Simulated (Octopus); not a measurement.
# A workflow on InHCl2 (SMILES [Cl][InH][Cl]), part 2 of 4

Octopus 16.4. Earlier steps stand in the parts before.

**3. The distorted shape: energy and gradient at PBE (scalar, in the pseudopotentials, pseudodojo_pbe potentials, box margin 4 angstrom, extra states 0, grid spacing 0.170025 angstrom, mix field default) (run 2)**

Contents of geometry.xyz:

```xyz
4

Cl    -2.188130     0.832010    -1.191559
In     0.258110     0.111263     0.168686
Cl     0.646410    -2.166937     0.092886
H      1.283610     1.223663     0.929986
```

The run is started by

```bash
$ OMP_NUM_THREADS=1 octopus > gs.log
```

Standard output:

```text
Version                : 16.4
************************** Calculation Mode **************************
Input: [CalculationMode = gs]
Input: [SpinComponents = unpolarized]
******************************* Space ********************************
Octopus will run in 3 dimension(s).
Octopus will treat the system as periodic in 0 dimension(s).
Input: [AllElectronType = no]
Input: [PseudopotentialSet = pseudodojo_pbe]
Reading Coordinates from geometry.xyz
****************************** Species *******************************
  Species 'Cl'
    type             : pseudopotential
    file format      : UPF2
    valence charge   : 7.0
    atomic number    :  17
    form on file     : kleinman-bylander
    lmax             : 2
    llocal           : -1
    projectors per l : 2
    total projectors : 6
    application form : kleinman-bylander
    orbitals         :  4
    bound orbitals   :  4
  Species 'In'
    type             : pseudopotential
    file format      : UPF2
    valence charge   : 13.0
    atomic number    :  49
    form on file     : kleinman-bylander
    lmax             : 2
    llocal           : -1
    projectors per l : 2
    total projectors : 6
    application form : kleinman-bylander
    orbitals         :  9
    bound orbitals   :  9
  Species 'H'
    type             : pseudopotential
    file format      : UPF2
    valence charge   : 1.0
    atomic number    :   1
    form on file     : kleinman-bylander
    lmax             : 1
    llocal           : -1
    projectors per l : 2
    total projectors : 4
    application form : kleinman-bylander
    orbitals         :  1
    bound orbitals   :  1
***************************** Symmetries *****************************
Symmetry elements :
Symmetry group    : C1
Input: [CurvMethod = curv_affine]
Input: [DerivativesStencil = stencil_star]
Input: [SmearingFunction = semiconducting]
Input: [SymmetrizeDensity = no]
******************************* States *******************************
Total electronic charge  =       28.000
Number of states         =       14
States block-size        =        4
************************** Parallelization ***************************
Info: Octopus will run in *serial*
******************************** Grid ********************************
Simulation Box:
  Type = minimum
  Radius  [A] =   4.000
Main mesh:
  Spacing [A] = ( 0.170, 0.170, 0.170)    volume/point [A^3] =      0.00492
  # inner mesh =     121354
  # total mesh =     163545
  Grid Cutoff [eV] =  1300.765254    Grid Cutoff [Ry] =    95.604491
Input: [StatesPack = yes]
Input: [StatesOrthogonalization = cholesky_serial]
Info: the XCFunctional has been selected to match the pseudopotentials
      used in the calculation.
**************************** Theory Level ****************************
Input: [TheoryLevel = kohn_sham]
Exchange-correlation:
  Exchange
    Perdew, Burke & Ernzerhof (GGA)
  Correlation
    Perdew, Burke & Ernzerhof (GGA)
****************************** Hartree *******************************
Input: [DressedOrbitals = no]
The chosen Poisson solver is 'interpolating scaling functions'
Input: [FilterPotentials = filter_TS]
Info: Pseudopotential for Cl
  Radii for localized parts:
    local part     =  1.2 A
    non-local part =  1.3 A
    orbitals       =  4.2 A
Info: Pseudopotential for In
  Radii for localized parts:
    local part     =  1.2 A
    non-local part =  1.6 A
    orbitals       =  7.1 A
Info: Pseudopotential for H
  Radii for localized parts:
    local part     =  1.0 A
    non-local part =  0.8 A
    orbitals       =  4.6 A
Input: [RelativisticCorrection = non_relativistic]
Input: [DFTULevel = dft_u_none]
Input: [MagneticConstrain = 0]
****************** Approximate memory requirements *******************
Mesh
  global  :       1.2 MiB
  local   :       5.0 MiB
  total   :       6.2 MiB
States
  real    :      17.5 MiB (par_kpoints + par_states + par_domains)
  complex :      34.9 MiB (par_kpoints + par_states + par_domains)
Info: Generating external potential
      done.
Input: [InteractionTiming = timing_exact]
Info: Octopus initialization completed.
Info: Starting calculation mode.
Info: Allocating ground state wave-functions
      Block       1 contains       4 states:       1 -       4
      Block       2 contains       4 states:       5 -       8
      Block       3 contains       4 states:       9 -      12
      Block       4 contains       2 states:      13 -      14
Info: Ground-state allocation done.
Info: Could not find 'restart/gs' directory for restart.
Info: No restart information will be read.
** Warning:
**   Unable to read wavefunctions.
**   Starting from scratch!
**************************** Eigensolver *****************************
Input: [Eigensolver = cg]
Input: [Preconditioner = pre_filter]
Input: [PreconditionerFilterFactor = 0.5000]
Input: [SubspaceDiagonalization = standard]
Input: [MixField = potential] (what to mix during SCF cycles)
Input: [MixingScheme = broyden]
Info: Mixing uses    4 steps and restarts after   20 steps.
Input: [LCAOStart = lcao_states]
Input: [LCAOScaleFactor = 1.000]
Input: [LCAOMaximumOrbitalRadius = 10.58 A]
Info: Double-precision storage for     4 extra orbitals will be allocated.
Info: Unnormalized total charge =     27.990227
Info: Renormalized total charge =     28.000000
Info: Setting up Hamiltonian.
Info: Performing initial LCAO calculation with     18 orbitals.
Info: Getting Hamiltonian matrix elements.
Eigenvalues [eV]
 #st  Spin   Eigenvalue      Occupation
   1   --   -21.883615       2.000000
   2   --   -20.929287       2.000000
   3   --   -19.446617       2.000000
   4   --   -19.222869       2.000000
   5   --   -19.167612       2.000000
   6   --   -19.047260       2.000000
   7   --   -18.976516       2.000000
   8   --   -11.217849       2.000000
   9   --    -9.504099       2.000000
  10   --    -9.328557       2.000000
  11   --    -9.187746       2.000000
  12   --    -8.855278       2.000000
  13   --    -8.748212       2.000000
  14   --    -8.720251       2.000000
Info: Ground-state restart information will be written to 'restart/gs'.
Info: SCF using real wavefunctions.
Info: Starting SCF iteration.
*********************** SCF CYCLE ITER #    1 ************************
 etot  = -2.71502063E+03 abs_ev   =  1.93E+00 rel_ev   =  4.71E-03
 ediff =        9.98E+01 abs_dens =  2.83E+00 rel_dens =  1.01E-01
Converged eigenvectors: 0
#  State  Eigenvalue [eV]  Occupation    Error
      1      -21.931451    2.000000   ( 1.7E-02)
      2      -20.936021    2.000000   ( 7.6E-03)
      3      -19.505874    2.000000   ( 2.1E-02)
      4      -19.242065    2.000000   ( 1.3E-02)
      5      -19.191935    2.000000   ( 1.4E-02)
      6      -19.061963    2.000000   ( 1.2E-02)
      7      -18.988601    2.000000   ( 1.1E-02)
      8      -11.493600    2.000000   ( 4.7E-02)
      9       -9.756786    2.000000   ( 3.5E-02)
     10       -9.404465    2.000000   ( 2.2E-02)
     11       -9.250340    2.000000   ( 1.9E-02)
     12       -8.933799    2.000000   ( 2.4E-02)
     13       -8.763861    2.000000   ( 1.4E-02)
     14       -8.740864    2.000000   ( 1.4E-02)
                                                                     ^
*********************** SCF CYCLE ITER #    2 ************************
 etot  = -2.73164697E+03 abs_ev   =  1.62E+00 rel_ev   =  3.93E-03
 ediff =        6.11E-01 abs_dens =  1.15E+00 rel_dens =  4.10E-02
Converged eigenvectors: 0
#  State  Eigenvalue [eV]  Occupation    Error
      1      -21.916893    2.000000   ( 3.5E-02)
      2      -20.980291    2.000000   ( 7.4E-03)
      3      -20.845745    2.000000   ( 2.7E-02)
      4      -20.699688    2.000000   ( 2.4E-02)
      5      -20.644429    2.000000   ( 1.9E-02)
      6      -20.099867    2.000000   ( 1.4E-02)
      7      -19.193358    2.000000   ( 4.3E-02)
      8      -11.864781    2.000000   ( 1.4E-02)
      9       -9.679910    2.000000   ( 1.7E-02)
     10       -8.781435    2.000000   ( 2.3E-02)
     11       -8.768913    2.000000   ( 1.0E-02)
     12       -7.998777    2.000000   ( 1.0E-02)
     13       -7.286772    2.000000   ( 1.5E-02)
     14       -7.251071    2.000000   ( 1.3E-02)
                                                                     ^
[eigenvalue tables of the cycles between left out]
*********************** SCF CYCLE ITER #    3 ************************
 etot  = -2.72657706E+03 abs_ev   =  3.93E+00 rel_ev   =  9.63E-03
 ediff =        1.86E-01 abs_dens =  4.08E-01 rel_dens =  1.46E-02
*********************** SCF CYCLE ITER #    4 ************************
 etot  = -2.72287794E+03 abs_ev   =  2.34E+00 rel_ev   =  5.78E-03
 ediff =        1.36E-01 abs_dens =  1.71E-01 rel_dens =  6.12E-03
*********************** SCF CYCLE ITER #    5 ************************
 etot  = -2.72025229E+03 abs_ev   =  1.98E+00 rel_ev   =  4.90E-03
 ediff =        9.65E-02 abs_dens =  9.68E-02 rel_dens =  3.46E-03
*********************** SCF CYCLE ITER #    6 ************************
 etot  = -2.72116242E+03 abs_ev   =  9.64E-02 rel_ev   =  2.39E-04
 ediff =        3.34E-02 abs_dens =  1.46E-01 rel_dens =  5.20E-03
*********************** SCF CYCLE ITER #    7 ************************
 etot  = -2.72046371E+03 abs_ev   =  1.28E-01 rel_ev   =  3.18E-04
 ediff =        2.57E-02 abs_dens =  7.33E-02 rel_dens =  2.62E-03
*********************** SCF CYCLE ITER #    8 ************************
 etot  = -2.72038971E+03 abs_ev   =  4.05E-02 rel_ev   =  1.00E-04
 ediff =        2.72E-03 abs_dens =  3.93E-02 rel_dens =  1.40E-03
*********************** SCF CYCLE ITER #    9 ************************
 etot  = -2.72054985E+03 abs_ev   =  2.52E-03 rel_ev   =  6.24E-06
 ediff =        5.89E-03 abs_dens =  2.02E-02 rel_dens =  7.21E-04
*********************** SCF CYCLE ITER #   10 ************************
 etot  = -2.72054068E+03 abs_ev   =  2.38E-04 rel_ev   =  5.91E-07
 ediff =        3.37E-04 abs_dens =  1.87E-03 rel_dens =  6.69E-05
*********************** SCF CYCLE ITER #   11 ************************
 etot  = -2.72053293E+03 abs_ev   =  1.17E-03 rel_ev   =  2.90E-06
 ediff =        2.85E-04 abs_dens =  3.17E-03 rel_dens =  1.13E-04
*********************** SCF CYCLE ITER #   12 ************************
 etot  = -2.72052854E+03 abs_ev   =  2.71E-03 rel_ev   =  6.73E-06
 ediff =        1.61E-04 abs_dens =  4.12E-04 rel_dens =  1.47E-05
*********************** SCF CYCLE ITER #   13 ************************
 etot  = -2.72052894E+03 abs_ev   =  3.88E-04 rel_ev   =  9.60E-07
 ediff =        1.45E-05 abs_dens =  7.21E-04 rel_dens =  2.57E-05
*********************** SCF CYCLE ITER #   14 ************************
 etot  = -2.72052940E+03 abs_ev   =  4.01E-04 rel_ev   =  9.95E-07
 ediff =        1.71E-05 abs_dens =  1.04E-04 rel_dens =  3.70E-06
*********************** SCF CYCLE ITER #   15 ************************
 etot  = -2.72052956E+03 abs_ev   =  5.50E-04 rel_ev   =  1.36E-06
 ediff =        5.95E-06 abs_dens =  1.81E-04 rel_dens =  6.46E-06
*********************** SCF CYCLE ITER #   16 ************************
 etot  = -2.72052994E+03 abs_ev   =  2.73E-04 rel_ev   =  6.77E-07
 ediff =        1.37E-05 abs_dens =  3.29E-05 rel_dens =  1.17E-06
*********************** SCF CYCLE ITER #   17 ************************
 etot  = -2.72053018E+03 abs_ev   =  9.60E-05 rel_ev   =  2.38E-07
 ediff =        9.03E-06 abs_dens =  2.93E-05 rel_dens =  1.05E-06
*********************** SCF CYCLE ITER #   18 ************************
 etot  = -2.72053027E+03 abs_ev   =  3.77E-05 rel_ev   =  9.33E-08
 ediff =        3.28E-06 abs_dens =  1.04E-05 rel_dens =  3.72E-07
Converged eigenvectors: 6
#  State  Eigenvalue [eV]  Occupation    Error
      1      -21.628069    2.000000   ( 7.3E-08)
      2      -20.886457    2.000000   ( 8.7E-08)
      3      -20.797294    2.000000   ( 8.9E-08)
      4      -20.691148    2.000000   ( 7.5E-08)
      5      -20.624783    2.000000   ( 8.9E-08)
      6      -19.849158    2.000000   ( 8.1E-08)
      7      -18.680302    2.000000   ( 2.8E-07)
      8      -11.628995    2.000000   ( 8.8E-08)
      9       -9.284981    2.000000   ( 8.4E-08)
     10       -8.387150    2.000000   ( 8.4E-08)
     11       -8.370383    2.000000   ( 3.1E-07)
     12       -7.613655    2.000000   ( 1.6E-07)
     13       -6.712674    2.000000   ( 1.3E-07)
     14       -6.639739    2.000000   ( 3.7E-07)
                                                                     ^
*********************** SCF CYCLE ITER #   19 ************************
 etot  = -2.72053025E+03 abs_ev   =  1.16E-05 rel_ev   =  2.88E-08
 ediff =        7.70E-07 abs_dens =  3.02E-06 rel_dens =  1.08E-07
Converged eigenvectors: 6
#  State  Eigenvalue [eV]  Occupation    Error
      1      -21.628066    2.000000   ( 6.5E-08)
      2      -20.886453    2.000000   ( 3.2E-08)
      3      -20.797291    2.000000   ( 4.3E-08)
      4      -20.691145    2.000000   ( 5.7E-08)
      5      -20.624780    2.000000   ( 8.5E-08)
      6      -19.849155    2.000000   ( 8.4E-08)
      7      -18.680309    2.000000   ( 2.0E-07)
      8      -11.628991    2.000000   ( 8.4E-08)
      9       -9.284977    2.000000   ( 6.8E-08)
     10       -8.387147    2.000000   ( 8.7E-08)
     11       -8.370382    2.000000   ( 2.4E-07)
     12       -7.613658    2.000000   ( 6.3E-08)
     13       -6.712681    2.000000   ( 8.6E-08)
     14       -6.639746    2.000000   ( 1.6E-07)
                                                                     ^
Info: SCF converged in   19 iterations
** Warning:
**   Some of the states are not fully converged!
Info: Number of matrix-vector products:       4570
Octopus emitted 2 warnings.
```

It took 26 s on 1 thread of Intel Xeon Platinum 8488C (Sapphire Rapids), shared host; peak memory 0.14 GiB.

Runs 3 to 4 aren't shown in full; the table further down has their settings and results.

[end of part 2 of 4]
